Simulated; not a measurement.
**WS: convergence with smearing width**

Input of the first run (smearing width 0.3 eV); the others differ in this setting and in those tied to it:

Contents of input.yaml:

```yaml
crystal:
  lattice:
    - [3.44484848, 0.0, 0.0]
    - [0.0, 3.44484848, 0.0]
    - [0.0, 0.0, 3.44484848]
  atoms:
    - { symbol: W, position: [0.5, 0.5, 0.5] }
    - { symbol: S, position: [0.0, 0.0, 0.0] }
hamiltonian:
  xc: pbe
  pseudopotentials: { kind: paw_fr }
magnetization:
  noncollinear: true
  spin_orbit: true
kpoints:
  mp_grid: { grid: [7, 7, 7] }
scf:
  occupations: { method: fermi_dirac, width: 0.3 }
output:
  forces: true
  stress: true
  eigenvalues: true
```

Potentials or basis: built-in PAW.

The run is started by

```sh
$ dft run input.yaml --threads 2 --pin off --max-ram 5632MiB --backend cpu --events-out ev --progress --plain --runs-dir out
```

The cell was built by a generator and needn't be a form met in nature.

Hardware: 2 threads of Arm Neoverse V1, on a shared host.

| smearing width | energy less the tightest run, at zero smearing (meV/atom) | pressure (GPa) | SCF cycles | CPU time (s) | peak memory (GiB) |
| --- | --- | --- | --- | --- | --- |
| 0.3 eV | -20.41 | -32.02 | 8 | 3.6 | 0.38 |
| 0.2 eV | -8.03 | -33.10 | 9 | 5.5 | 0.39 |
| 0.15 eV | -4.78 | -33.54 | 7 | 3.3 | 0.38 |
| 0.1 eV | -3.54 | -33.89 | 8 | 3.7 | 0.38 |
| 0.05 eV | -2.11 | -34.09 | 7 | 3.3 | 0.38 |
| 0.025 eV | -0.72 | -34.14 | 7 | 3.3 | 0.38 |
| 0.01 eV | -0.19 | -34.15 | 7 | 3.3 | 0.38 |
| 0.005 eV | 0.00 | -34.16 | 7 | 3.3 | 0.38 |

Against the tightest run, the energy stays within 1 meV/atom from 0.025 eV on; the pressure stays within 0.1 GPa from 0.05 eV on. Narrower smearing needs a denser k mesh, so at a fixed mesh the narrowest width isn't the most accurate. The tightest run that finished is the yardstick and may itself not be fully converged.

Caveat, for the tightest run too: the pressure on the cell as given is tens of GPa.
